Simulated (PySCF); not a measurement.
# C₄H₆F₂O: core binding energies at several levels of theory, part 2 of 4

PySCF 2.14.0. Atoms count from 0. Earlier steps stand in the parts before.

### Step 5. Core holes by ΔSCF: PBE0, X2C

The job: settings as JSON, then the geometry in Å.

```
{"job": {"kind": "xps", "xc": "PBE0"}, "charge": 0, "multiplicity": 1}
C     -1.101564    -0.905201     0.288955
C     -0.075376     0.098584    -0.148330
C      1.346830    -0.400202    -0.189061
F      1.755008    -0.727302     1.058064
F      1.427014    -1.515557    -0.946544
C     -0.276631     1.540369     0.006021
O     -0.399701     0.917150    -1.253322
H     -2.102402    -0.453804     0.280601
H     -0.875024    -1.264465     1.303189
H     -1.095547    -1.767154    -0.393192
H      2.029988     0.358554    -0.608602
H     -1.210341     1.892340     0.461987
H      0.583633     2.212024     0.127851
```

Method: delta-SCF UKS PBE0, pcX-2 on the ionised atom, pcseg-1 elsewhere, spin-free X2C.

Log:

```text
ground state, core basis on atom 0 (C), 159 functions
  cycle   1  E = -430.54911824  |g| = 7.74e-01
  cycle   2  E = -430.40244436  |g| = 1.20e+00
  cycle   3  E = -430.65852695  |g| = 1.08e-01
  cycle   4  E = -430.66033834  |g| = 5.35e-02
  cycle   5  E = -430.66086319  |g| = 1.02e-02
  cycle   6  E = -430.66088026  |g| = 3.60e-03
  cycle   7  E = -430.66088364  |g| = 4.04e-04
  E(ground) = -430.66137611 Eh
hole in C 1s of atom 0
  cycle   1  E = -419.43147295  |g| = 1.51e+00
  cycle   2  E = -419.11931130  |g| = 1.56e+00
  cycle   3  E = -419.94170950  |g| = 2.94e-01
  cycle   4  E = -419.96133082  |g| = 1.97e-01
  cycle   5  E = -419.97582551  |g| = 2.77e-02
  cycle   6  E = -419.97610202  |g| = 9.95e-03
  cycle   7  E = -419.97614843  |g| = 2.61e-03
  cycle   8  E = -419.97615365  |g| = 1.41e-03
  cycle   9  E = -419.97615520  |g| = 5.66e-04
  cycle  10  E = -419.97615563  |g| = 2.93e-04
  E(ion) = -419.97667262 Eh   <S^2> = 0.7623   hole on atom = 1.000   binding energy = 290.746 eV
ground state, core basis on atom 1 (C), 159 functions
  cycle   1  E = -430.66690465  |g| = 6.15e-02
  cycle   2  E = -430.66687626  |g| = 2.59e-02
  cycle   3  E = -430.66691831  |g| = 2.21e-02
  cycle   4  E = -430.66701376  |g| = 4.16e-03
  cycle   5  E = -430.66701725  |g| = 5.34e-04
  cycle   6  E = -430.66701653  |g| = 1.58e-04
  E(ground) = -430.66758495 Eh
hole in C 1s of atom 1
  cycle   1  E = -419.36638678  |g| = 1.53e+00
  cycle   2  E = -418.59612810  |g| = 1.98e+00
  cycle   3  E = -419.85885785  |g| = 4.10e-01
  cycle   4  E = -419.89972411  |g| = 2.42e-01
  cycle   5  E = -419.92060514  |g| = 4.68e-02
  cycle   6  E = -419.92142556  |g| = 1.62e-02
  cycle   7  E = -419.92152839  |g| = 3.82e-03
  cycle   8  E = -419.92153895  |g| = 2.02e-03
  cycle   9  E = -419.92154363  |g| = 8.81e-04
  cycle  10  E = -419.92154425  |g| = 3.10e-04
  E(ion) = -419.92216615 Eh   <S^2> = 0.7665   hole on atom = 1.000   binding energy = 292.398 eV
ground state, core basis on atom 2 (C), 159 functions
  cycle   1  E = -430.66939538  |g| = 6.57e-02
  cycle   2  E = -430.66934425  |g| = 3.69e-02
  cycle   3  E = -430.66952842  |g| = 2.05e-02
  cycle   4  E = -430.66960422  |g| = 3.20e-03
  cycle   5  E = -430.66960458  |g| = 4.11e-04
  E(ground) = -430.66977929 Eh
hole in C 1s of atom 2
  cycle   1  E = -419.28344753  |g| = 1.51e+00
  cycle   2  E = -417.59874830  |g| = 2.41e+00
  cycle   3  E = -419.66886150  |g| = 5.95e-01
  cycle   4  E = -419.76475601  |g| = 3.74e-01
  cycle   5  E = -419.81389083  |g| = 8.86e-02
  cycle   6  E = -419.81671570  |g| = 2.72e-02
  cycle   7  E = -419.81703491  |g| = 8.02e-03
  cycle   8  E = -419.81706012  |g| = 3.82e-03
  cycle   9  E = -419.81706931  |g| = 1.21e-03
  cycle  10  E = -419.81707042  |g| = 8.41e-04
  cycle  11  E = -419.81707127  |g| = 2.30e-04
  E(ion) = -419.81721408 Eh   <S^2> = 0.7655   hole on atom = 1.000   binding energy = 295.313 eV
ground state, core basis on atom 3 (F), 159 functions
  cycle   1  E = -430.71160785  |g| = 1.11e-01
  cycle   2  E = -430.71142873  |g| = 5.05e-02
  cycle   3  E = -430.71148467  |g| = 4.70e-02
  cycle   4  E = -430.71179113  |g| = 1.46e-03
  cycle   5  E = -430.71179190  |g| = 6.29e-04
  cycle   6  E = -430.71179119  |g| = 8.00e-05
  E(ground) = -430.71236743 Eh
hole in F 1s of atom 3
  cycle   1  E = -404.36731482  |g| = 2.60e+00
  cycle   2  E = -404.26571814  |g| = 2.13e+00
  cycle   3  E = -405.14395222  |g| = 5.70e-01
  cycle   4  E = -405.19643645  |g| = 4.23e-01
  cycle   5  E = -405.26216030  |g| = 5.47e-02
  cycle   6  E = -405.26309858  |g| = 2.54e-02
  cycle   7  E = -405.26334115  |g| = 5.25e-03
  cycle   8  E = -405.26335022  |g| = 1.49e-03
  cycle   9  E = -405.26335095  |g| = 2.66e-04
  E(ion) = -405.26380573 Eh   <S^2> = 0.7555   hole on atom = 1.000   binding energy = 692.491 eV
ground state, core basis on atom 4 (F), 159 functions
  cycle   1  E = -430.71119279  |g| = 1.26e-01
  cycle   2  E = -430.71034686  |g| = 1.02e-01
  cycle   3  E = -430.71165156  |g| = 4.34e-02
  cycle   4  E = -430.71193831  |g| = 4.04e-03
  cycle   5  E = -430.71194146  |g| = 9.25e-04
  cycle   6  E = -430.71194198  |g| = 2.25e-04
  E(ground) = -430.71246314 Eh
hole in F 1s of atom 4
  cycle   1  E = -404.37049175  |g| = 2.60e+00
  cycle   2  E = -404.38386746  |g| = 2.07e+00
  cycle   3  E = -405.21922931  |g| = 3.82e-01
  cycle   4  E = -405.23993524  |g| = 2.76e-01
  cycle   5  E = -405.26666554  |g| = 3.11e-02
  cycle   6  E = -405.26693000  |g| = 1.39e-02
  cycle   7  E = -405.26701719  |g| = 1.25e-03
  cycle   8  E = -405.26701773  |g| = 5.74e-04
  cycle   9  E = -405.26701778  |g| = 2.99e-04
  E(ion) = -405.26730254 Eh   <S^2> = 0.7555   hole on atom = 1.000   binding energy = 692.398 eV
ground state, core basis on atom 5 (C), 159 functions
  cycle   1  E = -430.66400354  |g| = 8.71e-02
  cycle   2  E = -430.66330516  |g| = 9.33e-02
  cycle   3  E = -430.66464511  |g| = 1.78e-02
  cycle   4  E = -430.66468934  |g| = 6.20e-03
  cycle   5  E = -430.66469602  |g| = 8.56e-04
  cycle   6  E = -430.66469836  |g| = 2.08e-04
  E(ground) = -430.66512134 Eh
hole in C 1s of atom 5
  cycle   1  E = -419.37573048  |g| = 1.51e+00
  cycle   2  E = -418.83266850  |g| = 1.78e+00
  cycle   3  E = -419.86748069  |g| = 3.95e-01
  cycle   4  E = -419.90412449  |g| = 2.44e-01
  cycle   5  E = -419.92602069  |g| = 4.03e-02
  cycle   6  E = -419.92665390  |g| = 1.24e-02
  cycle   7  E = -419.92673304  |g| = 3.05e-03
  cycle   8  E = -419.92674169  |g| = 1.79e-03
  cycle   9  E = -419.92674495  |g| = 8.51e-04
  cycle  10  E = -419.92674525  |g| = 3.51e-04
  E(ion) = -419.92722144 Eh   <S^2> = 0.7663   hole on atom = 1.000   binding energy = 292.193 eV
ground state, core basis on atom 6 (O), 159 functions
  cycle   1  E = -430.69192033  |g| = 9.13e-02
  cycle   2  E = -430.69175610  |g| = 4.11e-02
  cycle   3  E = -430.69167404  |g| = 4.68e-02
  cycle   4  E = -430.69204708  |g| = 2.70e-03
  cycle   5  E = -430.69204967  |g| = 6.48e-04
  cycle   6  E = -430.69205028  |g| = 7.20e-05
  E(ground) = -430.69262319 Eh
hole in O 1s of atom 6
  cycle   1  E = -410.08644588  |g| = 2.23e+00
  cycle   2  E = -409.62256740  |g| = 2.22e+00
  cycle   3  E = -410.86161068  |g| = 3.95e-01
  cycle   4  E = -410.90272487  |g| = 1.45e-01
  cycle   5  E = -410.90965263  |g| = 5.19e-02
  cycle   6  E = -410.91048295  |g| = 1.04e-02
  cycle   7  E = -410.91052762  |g| = 2.49e-03
  cycle   8  E = -410.91053069  |g| = 1.01e-03
  cycle   9  E = -410.91053124  |g| = 5.87e-04
  cycle  10  E = -410.91053194  |g| = 1.99e-04
  E(ion) = -410.91117299 Eh   <S^2> = 0.7608   hole on atom = 1.000   binding energy = 538.281 eV
```

Run time: 70 s. Hardware: 1 thread of Arm Neoverse V1, shared host; peak memory 0.64 GiB.

Binding energies by hole, beside the orbital energy of the ground state; the difference holds orbital relaxation and, for a density functional, its self-interaction error:

| hole | stands for | environment | ΔSCF (eV) | −ε (eV) | ⟨S²⟩ |
| --- | --- | --- | --- | --- | --- |
| C1s on C0 | C0 | methyl carbon | 290.75 | 278.6 | 0.762 |
| C1s on C1 | C1 | epoxide ring carbon | 292.40 | 280.5 | 0.767 |
| C1s on C2 | C2 | sp3 CH bonded to 2 F | 295.31 | 282.9 | 0.765 |
| F1s on F3 | F3 | fluorine of a CF2 group | 692.49 | 675.1 | 0.756 |
| F1s on F4 | F4 | fluorine of a CF2 group | 692.40 | 675.0 | 0.755 |
| C1s on C5 | C5 | epoxide ring carbon | 292.19 | 280.2 | 0.766 |
| O1s on O6 | O6 | ether oxygen | 538.28 | 523.9 | 0.761 |

### Step 6. Core-electron binding energies: PBE, X2C

Settings changed since step 5:

```diff
@@ -1,2 +1,2 @@
-{"job": {"kind": "xps", "xc": "PBE0"}, "charge": 0, "multiplicity": 1}
+{"job": {"kind": "xps", "xc": "PBE"}, "charge": 0, "multiplicity": 1}
 C     -1.101564    -0.905201     0.288955
```

Level: delta-SCF UKS PBE, pcX-2 on the ionised atom, pcseg-1 elsewhere, spin-free X2C.

Log:

```text
ground state, core basis on atom 0 (C), 159 functions
  cycle   1  E = -430.53104121  |g| = 7.98e-01
  cycle   2  E = -430.17016369  |g| = 1.61e+00
  cycle   3  E = -430.64207196  |g| = 2.18e-01
  cycle   4  E = -430.65106935  |g| = 7.80e-02
  cycle   5  E = -430.65210456  |g| = 2.38e-02
  cycle   6  E = -430.65220699  |g| = 7.16e-03
  cycle   7  E = -430.65221813  |g| = 1.61e-03
  cycle   8  E = -430.65221774  |g| = 3.87e-04
  E(ground) = -430.65283505 Eh
hole in C 1s of atom 0
  cycle   1  E = -419.43625164  |g| = 1.52e+00
  cycle   2  E = -418.46799035  |g| = 2.04e+00
  cycle   3  E = -419.88622479  |g| = 4.88e-01
  cycle   4  E = -419.89813246  |g| = 4.70e-01
  cycle   5  E = -419.98096798  |g| = 6.95e-02
  cycle   6  E = -419.98246854  |g| = 3.46e-02
  cycle   7  E = -419.98297466  |g| = 7.64e-03
  cycle   8  E = -419.98299651  |g| = 2.61e-03
  cycle   9  E = -419.98299893  |g| = 1.08e-03
  cycle  10  E = -419.98299924  |g| = 2.32e-04
  E(ion) = -419.98364053 Eh   <S^2> = 0.7601   hole on atom = 1.000   binding energy = 290.324 eV
ground state, core basis on atom 1 (C), 159 functions
  cycle   1  E = -430.65664233  |g| = 7.60e-02
  cycle   2  E = -430.65639480  |g| = 4.28e-02
  cycle   3  E = -430.65636564  |g| = 4.52e-02
  cycle   4  E = -430.65676750  |g| = 1.01e-02
  cycle   5  E = -430.65678743  |g| = 1.63e-03
  cycle   6  E = -430.65678798  |g| = 4.52e-04
  E(ground) = -430.65750556 Eh
hole in C 1s of atom 1
  cycle   1  E = -419.37357915  |g| = 1.54e+00
  cycle   2  E = -417.68866012  |g| = 2.54e+00
  cycle   3  E = -419.81500596  |g| = 5.53e-01
  cycle   4  E = -419.85762558  |g| = 4.40e-01
  cycle   5  E = -419.92481309  |g| = 1.08e-01
  cycle   6  E = -419.92887504  |g| = 4.63e-02
  cycle   7  E = -419.92964050  |g| = 7.74e-03
  cycle   8  E = -419.92965808  |g| = 3.34e-03
  cycle   9  E = -419.92966340  |g| = 8.44e-04
  cycle  10  E = -419.92966335  |g| = 3.69e-04
  E(ion) = -419.93044288 Eh   <S^2> = 0.7625   hole on atom = 1.000   binding energy = 291.898 eV
ground state, core basis on atom 2 (C), 159 functions
  cycle   1  E = -430.65984308  |g| = 8.07e-02
  cycle   2  E = -430.65943400  |g| = 6.04e-02
  cycle   3  E = -430.65983600  |g| = 3.95e-02
  cycle   4  E = -430.66009734  |g| = 7.23e-03
  cycle   5  E = -430.66010778  |g| = 9.71e-04
  cycle   6  E = -430.66011055  |g| = 2.98e-04
  E(ground) = -430.66037214 Eh
hole in C 1s of atom 2
  cycle   1  E = -419.29587530  |g| = 1.52e+00
  cycle   2  E = -412.43014749  |g| = 3.71e+00
  cycle   3  E = -419.15963411  |g| = 1.29e+00
  cycle   4  E = -419.70812408  |g| = 5.86e-01
  cycle   5  E = -419.81709914  |g| = 1.96e-01
  cycle   6  E = -419.82803413  |g| = 1.06e-01
  cycle   7  E = -419.83223081  |g| = 3.51e-02
  cycle   8  E = -419.83264497  |g| = 6.38e-03
  cycle   9  E = -419.83266125  |g| = 2.60e-03
  cycle  10  E = -419.83266392  |g| = 9.15e-04
  cycle  11  E = -419.83266440  |g| = 2.55e-04
  E(ion) = -419.83288405 Eh   <S^2> = 0.7622   hole on atom = 1.000   binding energy = 294.631 eV
ground state, core basis on atom 3 (F), 159 functions
  cycle   1  E = -430.70206139  |g| = 1.39e-01
  cycle   2  E = -430.70130888  |g| = 8.43e-02
  cycle   3  E = -430.70117629  |g| = 8.99e-02
  cycle   4  E = -430.70232733  |g| = 5.10e-03
  cycle   5  E = -430.70233218  |g| = 1.50e-03
  cycle   6  E = -430.70233403  |g| = 4.29e-04
  E(ground) = -430.70306459 Eh
hole in F 1s of atom 3
  cycle   1  E = -404.36635889  |g| = 2.61e+00
  cycle   2  E = -402.35248115  |g| = 2.94e+00
  cycle   3  E = -404.24426221  |g| = 1.53e+00
  cycle   4  E = -405.19275797  |g| = 4.69e-01
  cycle   5  E = -405.23332298  |g| = 2.87e-01
  cycle   6  E = -405.26478557  |g| = 6.92e-02
  cycle   7  E = -405.26663135  |g| = 1.61e-02
  cycle   8  E = -405.26672699  |g| = 5.46e-03
  cycle   9  E = -405.26673610  |g| = 1.99e-03
  cycle  10  E = -405.26673854  |g| = 4.60e-04
  E(ion) = -405.26730561 Eh   <S^2> = 0.7545   hole on atom = 1.000   binding energy = 692.142 eV
ground state, core basis on atom 4 (F), 159 functions
  cycle   1  E = -430.70180553  |g| = 1.47e-01
  cycle   2  E = -430.69995883  |g| = 1.26e-01
  cycle   3  E = -430.70120136  |g| = 8.84e-02
  cycle   4  E = -430.70240974  |g| = 7.91e-03
  cycle   5  E = -430.70242052  |g| = 2.23e-03
  cycle   6  E = -430.70241970  |g| = 6.40e-04
  cycle   7  E = -430.70241937  |g| = 1.32e-04
  E(ground) = -430.70311252 Eh
hole in F 1s of atom 4
  cycle   1  E = -404.36882238  |g| = 2.61e+00
  cycle   2  E = -402.15681187  |g| = 2.89e+00
  cycle   3  E = -404.22433658  |g| = 1.53e+00
  cycle   4  E = -405.19495570  |g| = 4.73e-01
  cycle   5  E = -405.22545725  |g| = 3.33e-01
  cycle   6  E = -405.26611560  |g| = 9.32e-02
  cycle   7  E = -405.26910670  |g| = 3.44e-02
  cycle   8  E = -405.26948446  |g| = 7.09e-03
  cycle   9  E = -405.26950379  |g| = 2.62e-03
  cycle  10  E = -405.26950635  |g| = 4.91e-04
  E(ion) = -405.26986128 Eh   <S^2> = 0.7544   hole on atom = 1.000   binding energy = 692.074 eV
ground state, core basis on atom 5 (C), 159 functions
  cycle   1  E = -430.65481132  |g| = 9.14e-02
  cycle   2  E = -430.65332651  |g| = 1.10e-01
  cycle   3  E = -430.65511839  |g| = 3.78e-02
  cycle   4  E = -430.65532155  |g| = 1.49e-02
  cycle   5  E = -430.65536250  |g| = 1.86e-03
  cycle   6  E = -430.65536190  |g| = 6.38e-04
  cycle   7  E = -430.65536181  |g| = 9.09e-05
  E(ground) = -430.65587611 Eh
hole in C 1s of atom 5
  cycle   1  E = -419.38317504  |g| = 1.52e+00
  cycle   2  E = -417.29794538  |g| = 2.50e+00
  cycle   3  E = -419.75241043  |g| = 6.70e-01
  cycle   4  E = -419.85617684  |g| = 4.74e-01
  cycle   5  E = -419.92370350  |g| = 1.71e-01
  cycle   6  E = -419.93380194  |g| = 5.81e-02
  cycle   7  E = -419.93492011  |g| = 2.01e-02
  cycle   8  E = -419.93506065  |g| = 4.44e-03
  cycle   9  E = -419.93506958  |g| = 1.77e-03
  cycle  10  E = -419.93507048  |g| = 9.77e-04
  cycle  11  E = -419.93507098  |g| = 3.48e-04
  E(ion) = -419.93565995 Eh   <S^2> = 0.7624   hole on atom = 1.000   binding energy = 291.712 eV
ground state, core basis on atom 6 (O), 159 functions
  cycle   1  E = -430.68207202  |g| = 1.14e-01
  cycle   2  E = -430.68142462  |g| = 6.83e-02
  cycle   3  E = -430.68072428  |g| = 9.33e-02
  cycle   4  E = -430.68223283  |g| = 5.66e-03
  cycle   5  E = -430.68223865  |g| = 1.66e-03
  cycle   6  E = -430.68223903  |g| = 1.90e-04
  E(ground) = -430.68295523 Eh
hole in O 1s of atom 6
  cycle   1  E = -410.08798804  |g| = 2.25e+00
  cycle   2  E = -408.84152375  |g| = 2.71e+00
  cycle   3  E = -410.76555214  |g| = 6.40e-01
  cycle   4  E = -410.84049446  |g| = 4.43e-01
  cycle   5  E = -410.90418202  |g| = 1.52e-01
  cycle   6  E = -410.91140977  |g| = 3.42e-02
  cycle   7  E = -410.91185335  |g| = 1.00e-02
  cycle   8  E = -410.91188584  |g| = 4.26e-03
  cycle   9  E = -410.91189303  |g| = 8.21e-04
  cycle  10  E = -410.91189195  |g| = 2.84e-04
  E(ion) = -410.91269601 Eh   <S^2> = 0.7585   hole on atom = 1.000   binding energy = 537.976 eV
```

It took 36 s on 1 thread of Arm Neoverse V1, shared host; peak memory 0.7 GiB.

The holes in one table. −ε is the ground-state orbital energy:

| hole | stands for | environment | ΔSCF (eV) | −ε (eV) | ⟨S²⟩ |
| --- | --- | --- | --- | --- | --- |
| C1s on C0 | C0 | methyl carbon | 290.32 | 269.3 | 0.760 |
| C1s on C1 | C1 | epoxide ring carbon | 291.90 | 271.2 | 0.763 |
| C1s on C2 | C2 | sp3 CH bonded to 2 F | 294.63 | 273.4 | 0.762 |
| F1s on F3 | F3 | fluorine of a CF2 group | 692.14 | 661.0 | 0.755 |
| F1s on F4 | F4 | fluorine of a CF2 group | 692.07 | 660.9 | 0.754 |
| C1s on C5 | C5 | epoxide ring carbon | 291.71 | 270.9 | 0.762 |
| O1s on O6 | O6 | ether oxygen | 537.98 | 511.4 | 0.758 |

[end of part 2 of 4]
